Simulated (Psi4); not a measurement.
**AlCl2F (SMILES [F][Al]([Cl])[Cl]) at HF/STO-3G**

What is the energy change on altering one bond length of AlCl2F at HF/STO-3G? 

The calculation is run with Psi4 1.11.

1 further run of the same task is left out (set aside as unsound or not needed).

### 1 Starting point

AlCl2F: 4 atoms, total charge 0, spin state singlet. SMILES: `[F][Al]([Cl])[Cl]`. The shape comes from GFN2-xTB, which is rough for such elements, and wasn't checked as a minimum.

Bond lengths: Al1–Cl2 2.019 Å, Al1–Cl3 2.019 Å, Al1–F4 1.655 Å. Angles: Cl2–Al1–Cl3 127.3°, Cl2–Al1–F4 116.4°, Cl3–Al1–F4 116.4°.

### 2 Energy and forces at HF/STO-3G

alcl2f.xyz

```xyz
4
AlCl2F
Al    -0.017680    -0.029510    -0.000030
Cl     1.994930    -0.186520     0.014240
Cl    -1.111650     1.666840    -0.016240
F     -0.865600    -1.450810     0.002030
```

calc.py

```python
import psi4

psi4.set_memory(1600000000)
psi4.set_num_threads(1)
psi4.set_output_file('run.log', False)

with open('alcl2f.xyz') as f:
    atoms = ''.join(f.readlines()[2:])
geom = psi4.geometry('0 1\n' + atoms + 'symmetry c1\nno_reorient\nno_com')

psi4.set_options(dict(basis='STO-3G', puream=True, e_convergence=1e-09, d_convergence=1e-08, scf_type='pk'))

e, wfn = psi4.gradient("scf", molecule=geom, return_wfn=True)
psi4.oeprop(wfn, "LOWDIN_CHARGES", "WIBERG_LOWDIN_INDICES", "MULLIKEN_CHARGES")
print('gradient / Eh bohr^-1')
print(e.np.round(6))
print(f'energy = {wfn.energy():.10f} Eh')
for k, v in sorted(psi4.core.scalar_variables().items()):
    print(f'{k:45s} {v:18.10f}')
```

Run with:

```
$ python calc.py
```

run.log (excerpt; [...] marks lines left out):

```text
[...]
  Running in c1 symmetry.
[...]
  Nuclear repulsion =  247.327666045466202
[...]
  Multiplicity = 1
[...]
  Nalpha       = 28
  Nbeta        = 28
[...]
    Number of basis functions: 32
[...]
   @RHF iter   1: -1246.30526364075081   -1.56344e+00   1.12758e-02 DIIS/ADIIS
[...]
   @RHF iter  10: -1246.43765663803924    9.09495e-13   1.77127e-09 DIIS
[...]
    Orbital Energies [Eh]
    ---------------------
    Doubly Occupied:
       1A   -103.646033     2A   -103.645977     3A    -57.967373
       4A    -25.842665     5A    -10.340718     6A    -10.340661
       7A     -7.784024     8A     -7.783969     9A     -7.779461
      10A     -7.779311    11A     -7.779102    12A     -7.779033
      13A     -4.886407    14A     -3.117049    15A     -3.115594
      16A     -3.114843    17A     -1.435399    18A     -1.026283
      19A     -1.007731    20A     -0.551278    21A     -0.488047
      22A     -0.468332    23A     -0.465734    24A     -0.423018
      25A     -0.417135    26A     -0.406818    27A     -0.402835
      28A     -0.402346
[...]
  @RHF Final Energy: -1246.43765663803924
   => Energetics <=
    Nuclear Repulsion Energy =            247.3276660454662021
    One-Electron Energy =               -2227.1362981464799304
    Two-Electron Energy =                 733.3709754629744566
    Total Energy =                      -1246.4376566380392433
[...]
 Multipole Moments:
 ------------------------------------------------------------------------------------
     Multipole            Electronic (a.u.)      Nuclear  (a.u.)        Total (a.u.)
 ------------------------------------------------------------------------------------
 L = 1.  Multiply by 2.5417464519 to convert [e a0] to [Debye]
 Dipole X            :        -13.4211669           13.2196169           -0.2015500
 Dipole Y            :        -22.4932949           22.1561318           -0.3371632
 Dipole Z            :          0.0306540           -0.0304624            0.0001916
 Magnitude           :                                                    0.3928122
[...]
  -Total Gradient:
     Atom            X                  Y                   Z
    ------   -----------------  -----------------  -----------------
       1        0.036039642695     0.060602497384    -0.000093783904
       2       -0.017657590222    -0.003619676405    -0.000096017747
       3        0.005261048035    -0.017350372919     0.000129149619
       4       -0.023643100526    -0.039632448040     0.000060652032
[...]
  Mulliken Charges: (a.u.)
   Center  Symbol    Alpha    Beta     Spin     Total
       1    AL     5.87877  5.87877  0.00000  1.24245
       2    CL     8.72670  8.72670  0.00000 -0.45340
       3    CL     8.72669  8.72669  0.00000 -0.45338
       4     F     4.66784  4.66784  0.00000 -0.33567
   Total alpha = 28.00000, Total beta = 28.00000, Total charge = -0.00000
  Lowdin Charges: (a.u.)
   Center  Symbol    Alpha    Beta     Spin     Total
       1    AL     6.01530  6.01530  0.00000  0.96940
       2    CL     8.67283  8.67283  0.00000 -0.34565
[...]
```

On the terminal:

```text
gradient / Eh bohr^-1
[[ 3.6040e-02  6.0602e-02 -9.4000e-05]
 [-1.7658e-02 -3.6200e-03 -9.6000e-05]
 [ 5.2610e-03 -1.7350e-02  1.2900e-04]
 [-2.3643e-02 -3.9632e-02  6.1000e-05]]
energy = -1246.4376566380 Eh
CURRENT ENERGY                                  -1246.4376566380
CURRENT REFERENCE ENERGY                        -1246.4376566380
DD SOLVATION ENERGY                                 0.0000000000
HF KINETIC ENERGY                                1226.4987077201
HF POTENTIAL ENERGY                             -2472.9363643582
HF TOTAL ENERGY                                 -1246.4376566380
HF VIRIAL RATIO                                     2.0162568039
NUCLEAR REPULSION ENERGY                          247.3276660455
ONE-ELECTRON ENERGY                             -2227.1362981465
PCM POLARIZATION ENERGY                             0.0000000000
PE ENERGY                                           0.0000000000
SCF ITERATION ENERGY                            -1246.4376566380
SCF ITERATIONS                                     10.0000000000
SCF TOTAL ENERGY                                -1246.4376566380
TWO-ELECTRON ENERGY                               733.3709754630
```

Wall time 2.2 s (1 thread of Intel Xeon 6975P-C (Granite Rapids), shared host); peak memory 0.18 GiB.

### 3 The distorted shape

calc.in

```
memory 1.6 GB

molecule molecule1 {
  0 1
  Al     0.146438    -0.283997     0.002402
  Cl     2.159048    -0.441007     0.016672
  Cl    -1.111650     1.666840    -0.016240
  F     -0.701482    -1.705297     0.004462
  symmetry c1
  no_reorient
  no_com
}

set globals {
  basis STO-3G
  puream true
  e_convergence 1e-09
  d_convergence 1e-08
  scf_type pk
}

e = gradient('hf')
print_variables()
```

Run with:

```
$ psi4 calc.in calc.out -n 1
```

calc.out (excerpt; [...] marks lines left out):

```text
[...]
  Running in c1 symmetry.
[...]
  Nuclear repulsion =  234.741760077012486
[...]
  Multiplicity = 1
[...]
  Nalpha       = 28
  Nbeta        = 28
[...]
    Number of basis functions: 32
[...]
   @RHF iter   1: -1246.25616356838395   -1.70148e+00   1.17670e-02 DIIS/ADIIS
[...]
   @RHF iter  10: -1246.41373015000408   -2.27374e-13   7.31118e-09 DIIS
[...]
  @RHF Final Energy: -1246.41373015000408
   => Energetics <=
    Nuclear Repulsion Energy =            234.7417600770124864
    One-Electron Energy =               -2202.3520674748633610
    Two-Electron Energy =                 721.1965772478469034
    Total Energy =                      -1246.4137301500040849
[...]
 Multipole Moments:
 ------------------------------------------------------------------------------------
     Multipole            Electronic (a.u.)      Nuclear  (a.u.)        Total (a.u.)
 ------------------------------------------------------------------------------------
 L = 1.  Multiply by 2.5417464519 to convert [e a0] to [Debye]
 Dipole X            :        -25.2710175           25.3150017            0.0439842
 Dipole Y            :         -4.0994603            3.4006132           -0.6988471
 Dipole Z            :         -0.1450365            0.1487744            0.0037378
 Magnitude           :                                                    0.7002399
[...]
  -Total Gradient:
     Atom            X                  Y                   Z
    ------   -----------------  -----------------  -----------------
       1        0.084715123612    -0.019874196617     0.000654789123
       2       -0.016541460908    -0.005209407074    -0.000080255136
       3       -0.047015466355     0.066550322275    -0.000661176186
       4       -0.021158196345    -0.041466718563     0.000086642199
[...]
```

Wall time 1.9 s (1 thread of Intel Xeon 6975P-C (Granite Rapids), shared host); peak memory 0.18 GiB.

### 4 What came out

Level: HF/STO-3G.

| quantity | value |
| --- | --- |
| first shape: total energy | -1246.43766 Eh |
| first shape: dipole moment | 1.00 D |
| first shape: HOMO energy | -10.95 eV |
| first shape: LUMO energy | 7.45 eV |
| first shape: HOMO–LUMO gap | 18.40 eV |
| first shape: largest force on an atom | 3.626 eV/Å |
| distorted shape: total energy | -1246.41373 Eh |
| distorted shape: dipole moment | 1.78 D |
| distorted shape: HOMO energy | -10.00 eV |
| distorted shape: LUMO energy | 5.49 eV |
| distorted shape: HOMO–LUMO gap | 15.49 eV |
| distorted shape: largest force on an atom | 4.475 eV/Å |
| energy change with the Al1–Cl3 bond stretched from 2.019 to 2.321 Å | 0.651 eV |

In words: With the Al1–Cl3 bond stretched from 2.019 to 2.321 Å the energy rises by 0.65 eV (15.0 kcal/mol). The first shape isn't relaxed at this level, so the change isn't measured from a minimum. The minimal basis adds a large error of its own. The largest force (first shape) is 3.63 eV/Å: the shape isn't a stationary point for this species at this level. Mulliken charges (first shape) run from -0.45 on Cl2 to +1.24 on Al1; they depend strongly on the basis.
